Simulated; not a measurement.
# MoRu3: a closer look at a trial structure, part 2 of 2

This session takes a relaxed cell of MoRu3 and sets out to get its elastic tensor and repeat the electronic structure at other levels of theory.

DFT PBE, scalar-relativistic, plane waves, PAW.

## Step 6: Level of theory: PBEsol

File input.yaml:

```yaml
crystal:
  lattice:
    - [3.8501610828, 0.0, 0.0]
    - [0.0, 3.8501610828, 0.0]
    - [0.0, 0.0, 3.8501610828]
  atoms:
    - { symbol: Mo, position: [0.0, 0.0, 0.0] }
    - { symbol: Ru, position: [0.0, 0.5, 0.5] }
    - { symbol: Ru, position: [0.5, 0.0, 0.5] }
    - { symbol: Ru, position: [0.5, 0.5, 0.0] }
basis:
  ecutwfc: 420
kpoints:
  mp_grid: { grid: [12, 12, 12] }
  band_path:
    path:
      - [[0.0, 0.0, 0.0], [0.0, 0.5, 0.0], [0.5, 0.5, 0.0], [0.0, 0.0, 0.0], [0.5, 0.5, 0.5], [0.0, 0.5, 0.0]]
      - [[0.5, 0.5, 0.5], [0.5, 0.5, 0.0]]
    npoints: 14
hamiltonian:
  xc: pbesol
scf:
  occupations: { method: gaussian, width: 0.1 }
  n_extra_bands: 10
output:
  forces: true
  stress: true
  eigenvalues: true
  populations: true
  dos: { projected: true, de: 0.02, nscf_kmesh: { grid: [15, 15, 15] } }
  bader: true
```

Launch:

```
$ dft run input.yaml --threads 1 --pin off --max-ram 2560MiB --backend cpu --events-out ev --progress --plain --runs-dir out
```

What it wrote:

```text
Warning: RAYON_NUM_THREADS=1 ignored (pool sized by the plan → 1); use --threads N
scf.n_extra_bands = 10 over 31 filled bands (N_el = 62.0): the run solves 41 bands
Engine: dft, aarch64-unknown-linux-gnu
Pseudopotentials: kind: paw
Pseudopotential: Mo, paw, valence charge 14, recommended cutoff 420 eV (normal), Mo.paw
Pseudopotential: Ru, paw, valence charge 16, recommended cutoff 420 eV (normal), Ru.paw
Functional definition: PBEsol
  exchange = pbesol_x
  correlation = pbesol_c
Crystal: 4 atoms, lattice volume = 57.074 Å³
Basis set: ecut = 420 eV, 1141 PW (Γ), exchange–correlation on 54×54×54 points (8 copies of the dense FFT grid, shifted against one another)
Bands: 41, of which v1, the nominal top of the filled ones, is band 31 counted from 1 (30 counted from 0)
Symmetry: 48 space group operations
Space group: Pm-3m (ITA 221), of the structure as read, at distance tolerance 3.9e-5 Å
k-points: 84 of 1728
Non-local potential: Mo, projectors of the file, l = 0: 3, l = 1: 2, l = 2: 2, l = 3: 1
Non-local potential: Ru, projectors of the file, l = 0: 3, l = 1: 2, l = 2: 2, l = 3: 1
PAW form: soft (Blöchl's): semilocal exchange-correlation on the pseudo side does not see the compensation charge
PAW frozen core: Mo, regenerated for the run's functional, and the local potential with it (the file was generated under x = pbe(κ = 0.804, μ = 0.2195149727645171), c = pbe(β = 0.06672455060314922))
PAW frozen core: Ru, regenerated for the run's functional, and the local potential with it (the file was generated under x = pbe(κ = 0.804, μ = 0.2195149727645171), c = pbe(β = 0.06672455060314922))
PAW one-centre angular grid: Mo, 590 points (default); XC on 64 Gauss nodes
PAW one-centre angular grid: Ru, 590 points (default); XC on 64 Gauss nodes
Initial density: superposition of atomic densities (neutral atoms: chi_scale 0, normalization atom), corrected by the library's trained network
Initial wavefunctions: pseudopotential atomic-orbital guess
Functional: x = pbesol(κ = 0.804, μ = 0.12345679012345678), c = pbesol(β = 0.046)
SCF iter   1: F=—  HF=-22346.920672 eV  |F-HF|=—  |Δ(HF+E_count)|=         —  Δρ=8.60e-3  dr2=2.28e-2  ethr=1.77e-3  ⟨swp⟩=5.2  Hψ=12239  notcnv=0  defer=12
preconditioner: auto → Kerker (q_TF=auto, 2.766 Å⁻¹)  [metal: Δε(μ)=0.008 eV  Ē_g=6.560 eV  σ=0.100 eV  W_gap=0.04  n_scr=18 (ndim 8)  ℏωp=26.9 eV  f_vac=0.000  D(μ)=3.20/eV (n_scr^D=26)]
SCF iter   2: F=—  HF=-22346.917823 eV  |F-HF|=—  |Δ(HF+E_count)|=   2.85e-3  Δρ=4.33e-3  dr2=6.28e-3  ethr=3.68e-5  ⟨swp⟩=2.1  Hψ=5805  notcnv=0  defer=17
SCF iter   3: F=—  HF=-22346.916361 eV  |F-HF|=—  |Δ(HF+E_count)|=   1.46e-3  Δρ=5.77e-4  dr2=2.79e-4  ethr=1.01e-5  ⟨swp⟩=2.1  Hψ=4485  notcnv=0  defer=17
SCF iter   4: F=—  HF=-22346.916334 eV  |F-HF|=—  |Δ(HF+E_count)|=   2.73e-5  Δρ=7.71e-5  dr2=2.64e-6  ethr=4.50e-7  ⟨swp⟩=1.8  Hψ=3649  notcnv=0  defer=17
SCF iter   5: F=—  HF=-22346.916300 eV  |F-HF|=—  |Δ(HF+E_count)|=   3.31e-5  Δρ=1.94e-5  dr2=2.47e-7  ethr=4.26e-9  ⟨swp⟩=2.0  Hψ=5553  notcnv=0  defer=17
SCF iter   6: F=-22346.916300 eV  HF=-22346.916300 eV  |F-HF|=4.39e-9  |Δ(HF+E_count)|=   5.11e-8  Δρ=3.96e-6  dr2=9.53e-9  ethr=1.61e-10  ⟨swp⟩=7.8  Hψ=13483  notcnv=0
SCF 1 converged in 6 iterations: F = -22346.916300 eV  dr2 = 9.53e-9
NSCF: frozen V_eff on 86 k-points
NSCF: frozen V_eff on 120 k-points
SCF converged after 6 iterations
Free energy (F): -22346.916300 eV
Harris-Foulkes:  -22346.916300 eV  (|F-HF|=4.39e-9)
Internal energy: -22346.900056 eV  (E = F + TS)
E sigma→0 (E₀):  -22346.908178 eV
Entropy (-TS):   -0.016245 eV (-4.061 meV/atom)
Fermi energy:    22.125522 eV
--- Per-component energies (eV) ---
  E_band       = -247.206322
  E_kinetic    = 1980.926825
  E_local      = -4675.529770  (includes V_loc(G=0)·N_el)
  E_nonlocal   = 1178.340067
  E_hartree    = 1512.401918
  E_xc         = -750.209591
  E_vxc        = -943.690432  (∫ρ·V_xc dr)
  E_paw        = -13341.806108  (= ΣΔE_a)
  E_vpaw       = -812.054512  (= ΣTr[D̂ρ^β])
  E_aug_tail   = -0.000546  (compensation charges beyond the density's cutoff)
  E_ewald      = -8251.992039
  E_core_change = 0.969187  (= ΣΔE_core)
  E_smearing   = -0.016245  (= −TS)
  E_closure    = -0.000000  (closes the sum)
  Σ components = -22346.916300   (vs F -22346.916300, Δ=0.00e0)
--- Forces (eV/Å), atoms counted from 1 ---
  atom   1  Mo     0.00000000     0.00000000    -0.00000000
  atom   2  Ru     0.00000000    -0.00000000     0.00000000
  atom   3  Ru     0.00000000    -0.00000000    -0.00000000
  atom   4  Ru     0.00000000    -0.00000000    -0.00000000
  max |Σ_I F_I| component: 7.15e-29 eV/Å
--- Stress (GPa, compression-positive) ---
       -9.728946       0.000000       0.000000
        0.000000      -9.728946       0.000000
        0.000000       0.000000      -9.728946
  P = ⅓ Tr σ = -9.7289 GPa (-97.289 kbar)
--- Band table (eV; the first three rows and the last of 84) ---
  k-point 0: bands = ["-50.4687", "-50.3187", "-50.3187", "-38.9121", "-20.7358", "-20.7358", "-20.7358", "-20.3387", "-20.3387", "-20.3387", "-20.1132", "-20.1132", "-20.1132", "-12.9773", "-12.9773", "-12.9773", "14.5855", "16.1379", "16.1379", "16.3084", "16.7245", "16.7245", "16.7245", "20.0418", "20.0418", "20.0418", "22.4158", "22.4158", "23.8438", "24.3909", "24.3909", "24.3909", "24.8744", "24.8744", "25.7363", "25.7363", "25.7363", "25.8763", "25.8763", "25.8763", "34.7153"]
  k-point 1: bands = ["-50.4664", "-50.3209", "-50.3186", "-38.9122", "-20.7294", "-20.7294", "-20.7254", "-20.3407", "-20.3407", "-20.3395", "-20.1240", "-20.1175", "-20.1175", "-12.9817", "-12.9786", "-12.9786", "14.6834", "16.2034", "16.2128", "16.3738", "16.7677", "16.7951", "16.7951", "19.9650", "20.0949", "20.0949", "22.3308", "22.4384", "23.7520", "23.8950", "23.8950", "24.3912", "24.7225", "24.7987", "25.1341", "25.1341", "25.5729", "25.7339", "26.8584", "26.8584", "34.5106"]
  k-point 2: bands = ["-50.4598", "-50.3275", "-50.3186", "-38.9125", "-20.7111", "-20.7111", "-20.6951", "-20.3470", "-20.3470", "-20.3417", "-20.1555", "-20.1293", "-20.1293", "-12.9939", "-12.9824", "-12.9824", "14.9700", "16.3864", "16.4297", "16.5664", "16.8961", "17.0056", "17.0056", "19.7466", "20.2521", "20.2521", "22.0892", "22.5022", "22.9193", "22.9193", "23.4693", "24.2353", "24.3921", "24.6100", "24.6107", "24.6107", "24.8637", "25.7280", "28.0535", "28.0535", "34.1314"]
  k-point 83: bands = ["-50.3676", "-50.3676", "-50.3676", "-38.9110", "-20.9260", "-20.6946", "-20.6946", "-20.6946", "-20.1316", "-20.1316", "-20.1277", "-20.1277", "-20.1277", "-12.9855", "-12.9855", "-12.9855", "16.4730", "16.4730", "16.4730", "16.6371", "19.6821", "19.6821", "19.6821", "19.9547", "19.9547", "19.9547", "20.1773", "20.1773", "23.1271", "23.3766", "23.3766", "23.3766", "23.8981", "23.8981", "23.8981", "24.8709", "24.8709", "24.8709", "24.9385", "24.9385", "32.3701"]
--- Löwdin populations: 4 sites ---
  site symbol       q [e]
     0     Mo     13.8658
     1     Ru     15.9262
     2     Ru     15.9262
     3     Ru     15.9262
  spilling = 0.005733 (of n_electrons = 62.000000)
--- Bader charges: 4 sites ---
  site symbol  charge [e]  shift [e]
     0     Mo      0.7962     0.0003
     1     Ru     -0.2654     0.0001
     2     Ru     -0.2654     0.0001
     3     Ru     -0.2654     0.0001
  estimated error of the sums over rays = 5.0e-4 e
```

Run time: 40 s. Hardware: 1 thread of Arm Neoverse V2, shared host; peak memory 0.44 GiB.

Site by site:

```
atom  Löwdin electrons  Bader charge (e)  Bader volume (Å³)
 Mo1             13.87             +0.80               13.0
 Ru2             15.93             -0.27               14.7
 Ru3             15.93             -0.27               14.7
 Ru4             15.93             -0.27               14.7
```

The Löwdin counts miss 0.36 of the 62 electrons, which the atomic orbitals do not span, so they are no charges.

bands.tsv at the labelled points (eV, zero at the Fermi level; the bands nearest the Fermi level):

```tsv
point	band 28	band 29	band 30	band 31	band 32	band 33	band 34	band 35
Γ	0.29	1.72	2.27	2.27	2.27	2.75	2.75	3.61
X	-0.94	-0.54	-0.54	-0.41	0.29	0.29	0.73	0.82
M	-2.40	-1.10	-1.05	-1.05	-0.19	-0.11	0.30	0.81
Γ	0.29	1.72	2.27	2.27	2.27	2.75	2.75	3.61
R	-1.95	1.00	1.25	1.25	1.25	1.77	1.77	1.77
X	-0.94	-0.54	-0.54	-0.41	0.29	0.29	0.73	0.82
R	-1.95	1.00	1.25	1.25	1.25	1.77	1.77	1.77
M	-2.40	-1.10	-1.05	-1.05	-0.19	-0.11	0.30	0.81
```

Counts of states by energy window (eV from the Fermi level), total and by projection:

```csv
from,to,total,Mo 4d,Ru 5s,Ru 4d
-7,-6,0.31,0.00,0.20,0.01
-6,-5,2.83,0.48,0.58,1.52
-5,-4,6.20,1.11,0.49,4.33
-4,-3,4.42,0.76,0.12,3.42
-3,-2,5.04,0.80,0.25,3.82
-2,-1,6.33,1.16,0.25,4.69
-1,0,4.80,0.73,0.16,3.65
0,1,3.32,0.95,0.09,2.13
1,2,4.84,1.63,0.12,2.98
2,3,3.87,1.48,0.19,2.07
3,4,1.55,0.40,0.36,0.57
4,5,0.75,0.08,0.24,0.17
5,6,1.10,0.13,0.26,0.14
```

Below -7 eV lie 32 or so more states.

## Step 7: The levels side by side

```csv
level,gap (eV),pressure (GPa),CPU time,against the first
PBE,0.00,0.0,41 s,× 1
r2SCAN,0.00,-5.5,70 s,× 1.7
PBEsol,0.00,-9.7,40 s,× 0.97
```

All at the geometry relaxed with the first.

## Step 8: Outcome

The summary covers parts 1 to 2.

| quantity | value |
| --- | --- |
| C11, C12, C44 (relaxed-ion) | 431, 224, 213 GPa |
| B, G, E (Hill) (relaxed-ion) | 293, 160, 405 GPa |
| Poisson ratio (relaxed-ion) | 0.27 |
| Debye temperature | 506 K |
| gap (r2SCAN) | none (metal) |
| states at the Fermi level (r2SCAN) | 3.98 per eV per cell |
| Bader charges (r2SCAN) | Mo +0.87, Ru -0.29 e |
| gap (PBEsol) | none (metal) |
| states at the Fermi level (PBEsol) | 4.20 per eV per cell |
| Bader charges (PBEsol) | Mo +0.80, Ru -0.27 e |

What this shows: The tensor is positive definite (least eigenvalue 207 GPa), so the crystal resists every homogeneous strain. By Pugh's rule of thumb B/G = 1.83 (over 1.75) points to a ductile solid; Young's modulus ranges from about 278 to 514 GPa with direction. All levels find a metal. At this fixed cell PBEsol gives -9.7 GPa, so it would relax to a smaller volume. In a metal such response values depend on mesh and smearing, which were not converged here.
